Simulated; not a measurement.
# CsBe2: what a guessed cell relaxes into

Where does this trial cell of CsBe2 go when cell and atoms are let free?

Method: DFT PBE, scalar-relativistic, plane waves, PAW.

3 further runs of the same task are left out: 2 that didn't finish, 1 set aside as unsound or not needed.

### Step 1. Starting point

It takes space group P-3m1 (No. 164, trigonal). Conventional cell: a = 4.329 Å, b = 4.329 Å, c = 8.560 Å, α = 90.00°, β = 90.00°, γ = 120.00°. Cs (site symmetry -3m) is surrounded by 6 Be at 3.97 Å and 6 Cs at 4.33 Å. Be (site symmetry 3m) has 3 Be at 3.45 Å as nearest neighbours.

Structure file:

```
Cs Be
1.0
     4.32931    0.00000    0.00000
    -2.16466    3.74929    0.00000
     0.00000    0.00000    8.55977
Cs Be
1 2
Direct
  0.00000 0.00000 0.50000
  0.33333 0.66667 0.86091
  0.66667 0.33333 0.13909
```

Recipe of the guess: close-packed layers stacked ABC|A (P-3m1, No. 164). Lengths come from tabulated atomic sizes and are only a guess.

### Step 2. The guess as it stands, on a coarse mesh

The input, input.yaml:

```yaml
crystal:
  lattice:
    - [4.32931043, 0.0, 0.0]
    - [-2.16465521, 3.74929281, 0.0]
    - [0.0, 0.0, 8.55976709]
  atoms:
    - { symbol: Cs, position: [0.0, 0.0, 0.5] }
    - { symbol: Be, position: [0.33333333, 0.66666667, 0.86091206] }
    - { symbol: Be, position: [0.66666667, 0.33333333, 0.13908794] }
basis:
  ecutwfc: 420
kpoints:
  mp_grid: { grid: [6, 6, 2] }
hamiltonian:
  xc: pbe
scf:
  occupations: { method: gaussian, width: 0.1 }
  lower_state_search: "off"
output:
  forces: true
  stress: true
  eigenvalues: true
```

Command:

```bash
$ dft run input.yaml --threads 1 --pin off --max-ram 2048MiB --backend cpu --events-out ev --progress --plain --runs-dir out
```

What it wrote (excerpt; [...] marks lines left out):

```text
[...]
SCF converged after 6 iterations
Free energy (F): -5850.513595 eV
[...]
E sigma→0 (E₀):  -5850.507388 eV
Entropy (-TS):   -0.012415 eV (-4.138 meV/atom)
Fermi energy:    1.996399 eV
[...]
--- Forces (eV/Å), atoms counted from 1 ---
  atom   1  Cs     0.00000000    -0.00000000     0.00000000
  atom   2  Be     0.00000000     0.00000000     0.52619761
  atom   3  Be    -0.00000000    -0.00000000    -0.52619761
[...]
--- Stress (GPa, compression-positive) ---
       -1.536071       0.000000      -0.000000
        0.000000      -1.536071      -0.000000
       -0.000000      -0.000000      -4.114512
  P = ⅓ Tr σ = -2.3956 GPa (-23.956 kbar)
--- Band table (eV; the first three rows and the last of 14) ---
  k-point 0: bands = ["-21.3768", "-8.1311", "-7.8671", "-7.8671", "-2.0378", "0.1835", "1.2163", "3.8726", "4.7757", "4.7757", "5.8686"]
[...]
```

Run time: 1.6 s. Hardware: 1 thread of Arm Neoverse V2, shared host; peak memory 0.34 GiB.

The probe gives pressure -2.4 GPa, largest force 0.53 eV/Å, gap on this mesh none (metal). A cheap, loose relaxation comes first.

### Step 3. Coarse relaxation

Changes to input.yaml since step 2:

```diff
@@ -22 +22,6 @@
   eigenvalues: true
+relax:
+  adjacent_minimum: "off"
+  f_tol: 0.04
+  max_steps: 70
+  cell: { stress_tol: 0.4 }
```

Command:

```bash
$ dft run input.yaml --threads 1 --pin off --max-ram 2048MiB --backend cpu --events-out ev --progress --plain --runs-dir out
```

What it wrote:

```text
Warning: RAYON_NUM_THREADS=1 ignored (pool sized by the plan → 1); use --threads N
Engine: dft, aarch64-unknown-linux-gnu
Pseudopotentials: kind: paw
Pseudopotential: Cs, paw, valence charge 9, recommended cutoff 420 eV (normal), Cs.paw
Pseudopotential: Be, paw, valence charge 2, recommended cutoff 420 eV (normal), Be.paw
Functional definition: PBE
  parameter kappa = 0.804
  parameter beta = 0.06672455060314922
  exchange = pbe_x(kappa = kappa, mu = beta*pi^2/3)
  correlation = pbe_c(beta = beta)
Crystal: 3 atoms, lattice volume = 138.941 Å³
Basis set: ecut = 420 eV, 2711 PW (Γ), exchange–correlation on 60×60×120 points (8 copies of the dense FFT grid, shifted against one another)
Bands: 11, of which v1, the nominal top of the filled ones, is band 7 counted from 1 (6 counted from 0)
Symmetry: 12 space group operations
Space group: P-3m1 (ITA 164), of the structure as read, at distance tolerance 5.2e-5 Å
k-points: 14 of 72
Non-local potential: Cs, projectors of the file, l = 0: 3, l = 1: 2, l = 2: 2, l = 3: 2
Non-local potential: Be, projectors of the file, l = 0: 2, l = 1: 2, l = 2: 1
PAW form: soft (Blöchl's): semilocal exchange-correlation on the pseudo side does not see the compensation charge
PAW one-centre angular grid: Cs, 194 points (default); XC on 64 Gauss nodes
PAW one-centre angular grid: Be, 110 points (default); XC on 64 Gauss nodes
Initial density: superposition of atomic densities (neutral atoms: chi_scale 0, normalization atom), corrected by the library's trained network
Initial wavefunctions: pseudopotential atomic-orbital guess
Functional: x = pbe(κ = 0.804, μ = 0.2195149727645171), c = pbe(β = 0.06672455060314922)
SCF iter   1: F=—  HF=-5850.508605 eV  |F-HF|=—  |Δ(HF+E_count)|=         —  Δρ=1.91e-3  dr2=8.65e-3  ethr=1.77e-3  ⟨swp⟩=7.4  Hψ=1131  notcnv=0
preconditioner: auto → Kerker (q_TF=auto, 1.838 Å⁻¹)  [metal: Δε(μ)=0.074 eV  Ē_g=3.262 eV  σ=0.100 eV  W_gap=0.40  n_scr=22 (ndim 8)  ℏωp=7.0 eV  f_vac=0.000  D(μ)=2.49/eV (n_scr^D=10)]
SCF iter   2: F=—  HF=-5850.511473 eV  |F-HF|=—  |Δ(HF+E_count)|=   2.87e-3  Δρ=1.29e-3  dr2=4.42e-3  ethr=6.65e-5  ⟨swp⟩=1.1  Hψ=268  notcnv=0
SCF iter   3: F=—  HF=-5850.513430 eV  |F-HF|=—  |Δ(HF+E_count)|=   1.96e-3  Δρ=2.43e-4  dr2=2.16e-4  ethr=3.40e-5  ⟨swp⟩=2.1  Hψ=179  notcnv=0
SCF iter   4: F=—  HF=-5850.513561 eV  |F-HF|=—  |Δ(HF+E_count)|=   1.31e-4  Δρ=6.73e-5  dr2=1.22e-5  ethr=1.66e-6  ⟨swp⟩=2.1  Hψ=181  notcnv=0
SCF iter   5: F=—  HF=-5850.513594 eV  |F-HF|=—  |Δ(HF+E_count)|=   3.28e-5  Δρ=2.01e-5  dr2=1.07e-6  ethr=9.39e-8  ⟨swp⟩=2.3  Hψ=213  notcnv=0
SCF iter   6: F=-5850.513595 eV  HF=-5850.513595 eV  |F-HF|=3.77e-8  |Δ(HF+E_count)|=   9.44e-7  Δρ=4.64e-6  dr2=8.14e-8  ethr=7.69e-10  ⟨swp⟩=4.4  Hψ=786  notcnv=0
SCF 1 converged in 6 iterations: F = -5850.513595 eV  dr2 = 8.14e-8
relax step   1: F+E_penalty+E_count = -5850.51359493 eV  Δ(F+E_penalty+E_count) = +0.000e0 eV  max|allowed force component| = 5.262e-1 eV/Å  Δτ_max = 0.0000 Å  P = -2.396 GPa  Ω = 138.941 Å³  (6 SCF iters, dr2 threshold 1.00e-7 eV, accepted)
Crystal: 3 atoms, lattice volume = 128.818 Å³
Basis set: ecut = 420 eV, 2541 PW (Γ), exchange–correlation on 60×60×120 points (8 copies of the dense FFT grid, shifted against one another)
Initial density: handed on by an earlier stage of this run
Initial wavefunctions: those handed on with the density
iter 1 solved again at ethr=3.97e-5 eV; its pass at ethr=3.10e-3 eV (dr2=5.17e-3 eV) is discarded
SCF iter   1: F=—  HF=-5850.925217 eV  |F-HF|=—  |Δ(HF+E_count)|=         —  Δρ=1.66e-3  dr2=5.43e-3  ethr=3.97e-5  ⟨swp⟩=1.8  Hψ=1460  notcnv=0
preconditioner: auto → Kerker (q_TF=auto, 1.862 Å⁻¹)  [metal: Δε(μ)=0.041 eV  Ē_g=7.882 eV  σ=0.100 eV  W_gap=0.22  n_scr=10 (ndim 8)  ℏωp=10.9 eV  f_vac=0.000  D(μ)=4.31/eV (n_scr^D=36)]
SCF iter   2: F=—  HF=-5850.925695 eV  |F-HF|=—  |Δ(HF+E_count)|=   4.78e-4  Δρ=9.95e-4  dr2=2.02e-3  ethr=3.97e-5  ⟨swp⟩=1.0  Hψ=154  notcnv=0
SCF iter   3: F=—  HF=-5850.925999 eV  |F-HF|=—  |Δ(HF+E_count)|=   3.04e-4  Δρ=9.90e-5  dr2=3.79e-5  ethr=1.56e-5  ⟨swp⟩=2.0  Hψ=188  notcnv=0
SCF iter   4: F=—  HF=-5850.926009 eV  |F-HF|=—  |Δ(HF+E_count)|=   9.83e-6  Δρ=3.62e-5  dr2=3.47e-6  ethr=2.92e-7  ⟨swp⟩=2.1  Hψ=182  notcnv=0
SCF iter   5: F=-5850.926010 eV  HF=-5850.926010 eV  |F-HF|=5.09e-8  |Δ(HF+E_count)|=   7.28e-7  Δρ=7.39e-6  dr2=1.35e-7  ethr=2.31e-9  ⟨swp⟩=4.3  Hψ=878  notcnv=0
SCF 2 converged in 5 iterations: F = -5850.926010 eV  dr2 = 1.35e-7
relax step   2: F+E_penalty+E_count = -5850.92600987 eV  Δ(F+E_penalty+E_count) = -4.124e-1 eV  max|allowed force component| = 7.286e-1 eV/Å  Δτ_max = 0.1615 Å  P = -2.881 GPa  Ω = 128.818 Å³  energy of the carried Pulay correction = +2.157e-4 eV  (5 SCF iters, dr2 threshold 3.00e-7 eV, accepted)
Crystal: 3 atoms, lattice volume = 118.542 Å³
Basis set: ecut = 420 eV, 2299 PW (Γ), exchange–correlation on 60×60×120 points (8 copies of the dense FFT grid, shifted against one another)
iter 1 solved again at ethr=7.52e-4 eV; its pass at ethr=3.10e-3 eV (dr2=9.77e-2 eV) is discarded
SCF iter   1: F=—  HF=-5851.517774 eV  |F-HF|=—  |Δ(HF+E_count)|=         —  Δρ=3.54e-3  dr2=9.99e-2  ethr=7.52e-4  ⟨swp⟩=1.0  Hψ=1391  notcnv=0
preconditioner: auto → none  [insulator: Δε(μ)=0.254 eV  Ē_g=8.039 eV  σ=0.100 eV  W_gap=0.67  n_scr=10 (ndim 8)  ℏωp=11.3 eV  f_vac=0.000  D(μ)=1.76/eV (n_scr^D=4)  ε∞_Penn≈3.0]
SCF iter   2: F=—  HF=-5851.504615 eV  |F-HF|=—  |Δ(HF+E_count)|=   1.32e-2  Δρ=2.58e-3  dr2=6.90e-2  ethr=7.52e-4  ⟨swp⟩=2.3  Hψ=264  notcnv=0
SCF iter   3: F=—  HF=-5851.493592 eV  |F-HF|=—  |Δ(HF+E_count)|=   1.10e-2  Δρ=1.13e-3  dr2=4.09e-3  ethr=5.31e-4  ⟨swp⟩=1.4  Hψ=267  notcnv=0
SCF iter   4: F=—  HF=-5851.494500 eV  |F-HF|=—  |Δ(HF+E_count)|=   9.08e-4  Δρ=5.09e-4  dr2=3.67e-3  ethr=3.15e-5  ⟨swp⟩=2.4  Hψ=221  notcnv=0
SCF iter   5: F=—  HF=-5851.494010 eV  |F-HF|=—  |Δ(HF+E_count)|=   4.90e-4  Δρ=3.08e-4  dr2=1.35e-3  ethr=2.82e-5  ⟨swp⟩=1.0  Hψ=150  notcnv=0
SCF iter   6: F=—  HF=-5851.493768 eV  |F-HF|=—  |Δ(HF+E_count)|=   2.42e-4  Δρ=1.28e-4  dr2=2.31e-4  ethr=1.04e-5  ⟨swp⟩=1.1  Hψ=152  notcnv=0
SCF iter   7: F=—  HF=-5851.493727 eV  |F-HF|=—  |Δ(HF+E_count)|=   4.06e-5  Δρ=3.81e-5  dr2=1.97e-5  ethr=1.78e-6  ⟨swp⟩=1.3  Hψ=155  notcnv=0
SCF iter   8: F=—  HF=-5851.493724 eV  |F-HF|=—  |Δ(HF+E_count)|=   3.50e-6  Δρ=7.89e-6  dr2=8.04e-7  ethr=1.52e-7  ⟨swp⟩=1.8  Hψ=164  notcnv=0
SCF iter   9: F=-5851.493724 eV  HF=-5851.493724 eV  |F-HF|=9.51e-9  |Δ(HF+E_count)|=   9.32e-8  Δρ=1.81e-6  dr2=1.51e-8  ethr=2.31e-9  ⟨swp⟩=6.4  Hψ=793  notcnv=0
SCF 3 converged in 9 iterations: F = -5851.493724 eV  dr2 = 1.51e-8
relax step   3: F+E_penalty+E_count = -5851.49372354 eV  Δ(F+E_penalty+E_count) = -5.677e-1 eV  max|allowed force component| = 9.975e-1 eV/Å  Δτ_max = 0.1950 Å  P = -3.683 GPa  Ω = 118.542 Å³  energy of the carried Pulay correction = +4.522e-4 eV  (9 SCF iters, dr2 threshold 3.00e-7 eV, accepted)
[... from here on, the SCF cycles and remarks between the steps are left out ...]
relax step   4: F+E_penalty+E_count = -5852.03907562 eV  Δ(F+E_penalty+E_count) = -5.454e-1 eV  max|allowed force component| = 7.792e-1 eV/Å  Δτ_max = 0.1961 Å  P = -3.793 GPa  Ω = 109.668 Å³  energy of the carried Pulay correction = +6.721e-4 eV  (6 SCF iters, dr2 threshold 3.00e-7 eV, accepted)
relax step   5: F+E_penalty+E_count = -5852.55456689 eV  Δ(F+E_penalty+E_count) = -5.155e-1 eV  max|allowed force component| = 5.193e-1 eV/Å  Δτ_max = 0.1949 Å  P = -3.169 GPa  Ω = 96.983 Å³  energy of the carried Pulay correction = +1.015e-3 eV  (7 SCF iters, dr2 threshold 3.00e-7 eV, accepted)
relax step   6: F+E_penalty+E_count = -5852.83834163 eV  Δ(F+E_penalty+E_count) = -2.838e-1 eV  max|allowed force component| = 3.895e-1 eV/Å  Δτ_max = 0.1348 Å  P = -1.676 GPa  Ω = 86.612 Å³  energy of the carried Pulay correction = +1.325e-3 eV  (7 SCF iters, dr2 threshold 3.00e-7 eV, accepted)
relax step   7: F+E_penalty+E_count = -5852.98198042 eV  Δ(F+E_penalty+E_count) = -1.436e-1 eV  max|allowed force component| = 1.971e-1 eV/Å  Δτ_max = 0.1848 Å  P = +0.422 GPa  Ω = 78.919 Å³  energy of the carried Pulay correction = +1.573e-3 eV  (7 SCF iters, dr2 threshold 3.00e-7 eV, accepted)
relax step   8: F+E_penalty+E_count = -5853.01932758 eV  Δ(F+E_penalty+E_count) = -3.735e-2 eV  max|allowed force component| = 4.437e-2 eV/Å  Δτ_max = 0.1451 Å  P = +0.537 GPa  Ω = 78.246 Å³  energy of the carried Pulay correction = +1.595e-3 eV  (7 SCF iters, dr2 threshold 3.00e-7 eV, accepted)
relax step   9: F+E_penalty+E_count = -5853.03764860 eV  Δ(F+E_penalty+E_count) = -1.832e-2 eV  max|allowed force component| = 1.652e-1 eV/Å  Δτ_max = 0.0424 Å  P = +0.612 GPa  Ω = 78.210 Å³  energy of the carried Pulay correction = +1.596e-3 eV  (7 SCF iters, dr2 threshold 3.00e-7 eV, accepted)
relax step  10: F+E_penalty+E_count = -5853.05031193 eV  Δ(F+E_penalty+E_count) = -1.266e-2 eV  max|allowed force component| = 9.312e-3 eV/Å  Δτ_max = 0.0607 Å  P = +0.340 GPa  Ω = 79.555 Å³  energy of the carried Pulay correction = +1.552e-3 eV  (6 SCF iters, dr2 threshold 3.00e-7 eV, accepted)
Basis set: ecut = 420 eV, 1555 PW (Γ), exchange–correlation on 54×54×80 points (8 copies of the dense FFT grid, shifted against one another)
Initial wavefunctions: pseudopotential atomic-orbital guess (no wavefunctions were taken with the density)
iter 1 solved again at ethr=2.70e-6 eV; its pass at ethr=3.10e-3 eV (dr2=3.50e-4 eV) is discarded
SCF iter   1: F=—  HF=-5853.049687 eV  |F-HF|=—  |Δ(HF+E_count)|=         —  Δρ=7.36e-5  dr2=3.72e-7  ethr=2.70e-6  ⟨swp⟩=2.1  Hψ=1408  notcnv=0
eigensolver tolerance schedule: the retry pair's looser diagonalisation over-reported the residual by 940.41 of it (diagonalisation noise at 4.51 of the residual, at the tolerance the schedule requests for it); recorded, not acted on — ethr = c·dr2/N_el stays at c = 1.0e-1
preconditioner: auto → none  [metal: Δε(μ)=0.041 eV  Ē_g=8.664 eV  σ=0.100 eV  W_gap=0.23  n_scr=8 (ndim 8)  ℏωp=13.8 eV  f_vac=0.000  D(μ)=6.06/eV (n_scr^D=60)]
SCF iter   2: F=—  HF=-5853.049682 eV  |F-HF|=—  |Δ(HF+E_count)|=   4.92e-6  Δρ=3.73e-5  dr2=9.72e-8  ethr=2.86e-9  ⟨swp⟩=2.0  Hψ=243  notcnv=0
SCF iter   3: F=—  HF=-5853.049684 eV  |F-HF|=—  |Δ(HF+E_count)|=   1.80e-6  Δρ=6.05e-6  dr2=1.17e-7  ethr=7.47e-10  ⟨swp⟩=2.0  Hψ=246  notcnv=0
SCF iter   4: F=—  HF=-5853.049684 eV  |F-HF|=—  |Δ(HF+E_count)|=   2.02e-8  Δρ=1.33e-6  dr2=2.70e-9  ethr=7.47e-10  ⟨swp⟩=1.3  Hψ=159  notcnv=0
SCF iter   5: F=-5853.049684 eV  HF=-5853.049684 eV  |F-HF|=9.09e-13  |Δ(HF+E_count)|=  1.66e-10  Δρ=2.78e-7  dr2=9.29e-11  ethr=1.48e-11  ⟨swp⟩=4.8  Hψ=581  notcnv=0
SCF 11 converged in 5 iterations: F = -5853.049684 eV  dr2 = 9.29e-11
relax step  11: F+E_penalty+E_count = -5853.04968391 eV  Δ(F+E_penalty+E_count) = +6.280e-4 eV  max|allowed force component| = 9.346e-3 eV/Å  Δτ_max = 0.0000 Å  P = +0.335 GPa  Ω = 79.555 Å³  stress off target by 3.39e-1 GPa  SCF on the basis re-selected at this cell (its energy is not comparable with the rows above)  (5 SCF iters)
basis re-selected at this cell: Δ(F+E_penalty+E_count) = +6.280e-4 eV, ΔP = -0.004 GPa vs the last step (what re-selecting the basis moved, of the pressure what is left beyond the Pulay correction that the steps carried, after the strain that the cell walked since its last selection, with what the two solves' SCF thresholds leave and, on support functions, any second-order correction that the steps lacked; it is no measure of the basis error at this ecutwfc). The dense FFT grid was sized anew with the basis: this SCF ran on 27×27×40 points, the steps before it on 30×30×60, so part of this shift can come from that change (see relax.cell in the input reference). This SCF's stress stands 3.39e-1 GPa from its target on what of the cell is left free (relax.cell.stress_tol is 4.00e-1 GPa) and its largest allowed force component is 9.35e-3 eV/Å (relax.f_tol is 4.00e-2 eV/Å): within both
SCF converged after 5 iterations
Free energy (F): -5853.049684 eV
Harris-Foulkes:  -5853.049684 eV  (|F-HF|=9.09e-13)
Internal energy: -5853.019362 eV  (E = F + TS)
E sigma→0 (E₀):  -5853.034523 eV
Entropy (-TS):   -0.030322 eV (-10.107 meV/atom)
Fermi energy:    5.070215 eV
--- Per-component energies (eV) ---
  E_band       = -46.477463
  E_kinetic    = 174.502225
  E_local      = -250.120726  (includes V_loc(G=0)·N_el)
  E_nonlocal   = 41.193536
  E_hartree    = 86.950313
  E_xc         = -209.344069
  E_vxc        = -162.255440  (∫ρ·V_xc dr)
  E_paw        = -5185.913487  (= ΣΔE_a)
  E_vpaw       = -23.697591  (= ΣTr[D̂ρ^β])
  E_aug_tail   = -0.000002  (compensation charges beyond the density's cutoff)
  E_ewald      = -510.287152
  E_smearing   = -0.030322  (= −TS)
  E_closure    = -0.000000  (closes the sum)
  Σ components = -5853.049684   (vs F -5853.049684, Δ=0.00e0)
--- Forces (eV/Å), atoms counted from 1 ---
  atom   1  Cs    -0.00000000    -0.00000000     0.00000000
  atom   2  Be     0.00000000     0.00000000    -0.00934590
  atom   3  Be     0.00000000    -0.00000000     0.00934590
  max |Σ_I F_I| component: 7.40e-17 eV/Å
--- Stress (GPa, compression-positive) ---
        0.339340       0.000000      -0.000000
        0.000000       0.339340      -0.000000
       -0.000000      -0.000000       0.327464
  P = ⅓ Tr σ = 0.3354 GPa (3.354 kbar)
--- Band table (eV; the first three rows and the last of 14) ---
  k-point 0: bands = ["-17.6914", "-4.5227", "-3.8420", "-3.8420", "-0.1449", "5.3912", "6.1055", "7.1041", "7.1041", "9.9301", "9.9301"]
  k-point 1: bands = ["-17.6898", "-4.7058", "-3.8387", "-3.8387", "0.8154", "3.4714", "7.3707", "7.3707", "7.4318", "9.1923", "9.1923"]
  k-point 2: bands = ["-17.6411", "-4.4317", "-4.3037", "-3.9365", "0.2030", "5.2800", "5.9656", "6.7755", "6.8034", "8.9376", "10.2529"]
  k-point 13: bands = ["-17.4553", "-4.9640", "-4.9640", "-4.1617", "2.5733", "2.5733", "4.4225", "6.8406", "6.8406", "9.9376", "10.3324"]
--- Relaxed structure (10 steps of the walk, 10 accepted, 1 SCFs on fresh bases) ---
  F+E_penalty+E_count = -5853.04968391 eV   max|allowed force component| = 9.346e-3 eV/Å   (the final SCF, on the basis selected at the relaxed cell)
  cell:  # Å, volume = 79.5546 Å³
    - [3.9861764849709593, -2.6579523078257343e-9, -1.6810907088344124e-16]
    - [-1.9930882401836256, 3.452130101281986, 5.60363569323838e-17]
    - [-3.32379605610005e-16, -6.396648475985696e-17, 5.781246740097846]
  atoms:
    - { symbol: Cs, position: [6.162975822039155e-33, -3.0814879110195774e-33, 0.5000000000000001] }
    - { symbol: Be, position: [0.33333333333333337, 0.6666666666666667, 1.0003982573439378] }
    - { symbol: Be, position: [0.6666666666666667, 0.3333333333333333, -0.0003982573439376008] }
```

Run time: 20 s. Hardware: 1 thread of Arm Neoverse V2, shared host; peak memory 0.36 GiB.

Step by step:

| step | E - E(step 1) (eV/cell) | largest force component (eV/Å) | pressure (GPa) | volume (Å³) |
| --- | --- | --- | --- | --- |
| 1 | 0.0000 | 0.5262 | -2.40 | 138.94 |
| 2 | -0.4124 | 0.7286 | -2.88 | 128.82 |
| 3 | -0.9801 | 0.9975 | -3.68 | 118.54 |
| 4 | -1.5255 | 0.7792 | -3.79 | 109.67 |
| 5 | -2.0410 | 0.5193 | -3.17 | 96.98 |
| 6 | -2.3247 | 0.3895 | -1.68 | 86.61 |
| 7 | -2.4684 | 0.1971 | 0.42 | 78.92 |
| 8 | -2.5057 | 0.0444 | 0.54 | 78.25 |
| 9 | -2.5241 | 0.1652 | 0.61 | 78.21 |
| 10 | -2.5367 | 0.0093 | 0.34 | 79.55 |
| 11 | -2.5361 | 0.0093 | 0.34 | 79.55 |

Step 1 is the start. Step 11 repeats the geometry before it on a plane-wave basis chosen anew for that cell, so its energy need not be comparable with the rows above.

|  | before | after | change |
| --- | --- | --- | --- |
| a (Å) | 4.329 | 3.986 | -7.9 % |
| b (Å) | 4.329 | 3.986 | -7.9 % |
| c (Å) | 8.560 | 5.781 | -32.5 % |
| volume (Å³/atom) | 46.31 | 26.52 | -42.7 % |
| shortest distance (Å) | 3.452 | 2.301 | -33.3 % |
| space group (0.01 Å) | P-3m1 | P6/mmm | changed |

Forces and stress were held to the start's 12 operations: a distortion of lower symmetry was not tested.

### Step 4. Coarse relaxation, continued

The end of the coarse run is made exact in the group found at a tolerance of 0.06 Å and reduced to its primitive cell.

The input, input.yaml:

```yaml
crystal:
  lattice:
    - [3.986176485, 0.0, 0.0]
    - [-1.9930882425, 3.4521301, 0.0]
    - [0.0, 0.0, 5.7812467401]
  atoms:
    - { symbol: Cs, position: [0.0, 0.0, 0.5] }
    - { symbol: Be, position: [0.3333333333, 0.6666666667, 0.0] }
    - { symbol: Be, position: [0.6666666667, 0.3333333333, 0.0] }
basis:
  ecutwfc: 420
kpoints:
  mp_grid: { grid: [6, 6, 4] }
hamiltonian:
  xc: pbe
scf:
  occupations: { method: gaussian, width: 0.1 }
  lower_state_search: "off"
output:
  forces: true
  stress: true
  eigenvalues: true
relax:
  adjacent_minimum: "off"
  f_tol: 0.04
  max_steps: 70
  cell: { stress_tol: 0.4 }
```

Command:

```bash
$ dft run input.yaml --threads 1 --pin off --max-ram 2048MiB --backend cpu --events-out ev --progress --plain --runs-dir out
```

What it wrote (excerpt; [...] marks lines left out):

```text
Warning: RAYON_NUM_THREADS=1 ignored (pool sized by the plan → 1); use --threads N
[...]
[... 4 set-up lines as earlier in the session ...]
[...]
Crystal: 3 atoms, lattice volume = 79.555 Å³
[...]
  F+E_penalty+E_count = -5853.12607784 eV   max|allowed force component| = 1.110e-16 eV/Å   (the final SCF, on the basis selected at the relaxed cell)
  cell:  # Å, volume = 79.5546 Å³
    - [3.98617648501261, 0.0, 0.0]
    - [-1.993088242506305, 3.4521300999890796, 0.0]
    - [0.0, 0.0, 5.7812467401]
  atoms:
    - { symbol: Cs, position: [0.0, 0.0, 0.49999999999999994] }
    - { symbol: Be, position: [0.33333333333333326, 0.6666666666666665, 0.0] }
    - { symbol: Be, position: [0.6666666666666665, 0.33333333333333326, 0.0] }
```

Run time: 2.8 s. Hardware: 1 thread of Arm Neoverse V2, shared host; peak memory 0.32 GiB.

The steps of the relaxation:

```csv
step,energy from step 1 (eV/cell),largest force component (eV/Å),pressure (GPa),volume (Å³)
1,0.0000,0.0000,0.08,79.55
2,0.0000,0.0000,0.08,79.55
```

Step 1 is the start. Step 2 repeats the geometry before it on a plane-wave basis chosen anew for that cell, so its energy need not be comparable with the rows above.

|  | before | after | change |
| --- | --- | --- | --- |
| a (Å) | 3.986 | 3.986 | 0.0 % |
| b (Å) | 3.986 | 3.986 | 0.0 % |
| c (Å) | 5.781 | 5.781 | 0.0 % |
| volume (Å³/atom) | 26.52 | 26.52 | 0.0 % |
| shortest distance (Å) | 2.301 | 2.301 | 0.0 % |
| space group (0.01 Å) | P6/mmm | P6/mmm | same |

Forces and stress were held to the start's 24 operations: a distortion of lower symmetry was not tested.

(Part 1 of 4 ends here.)
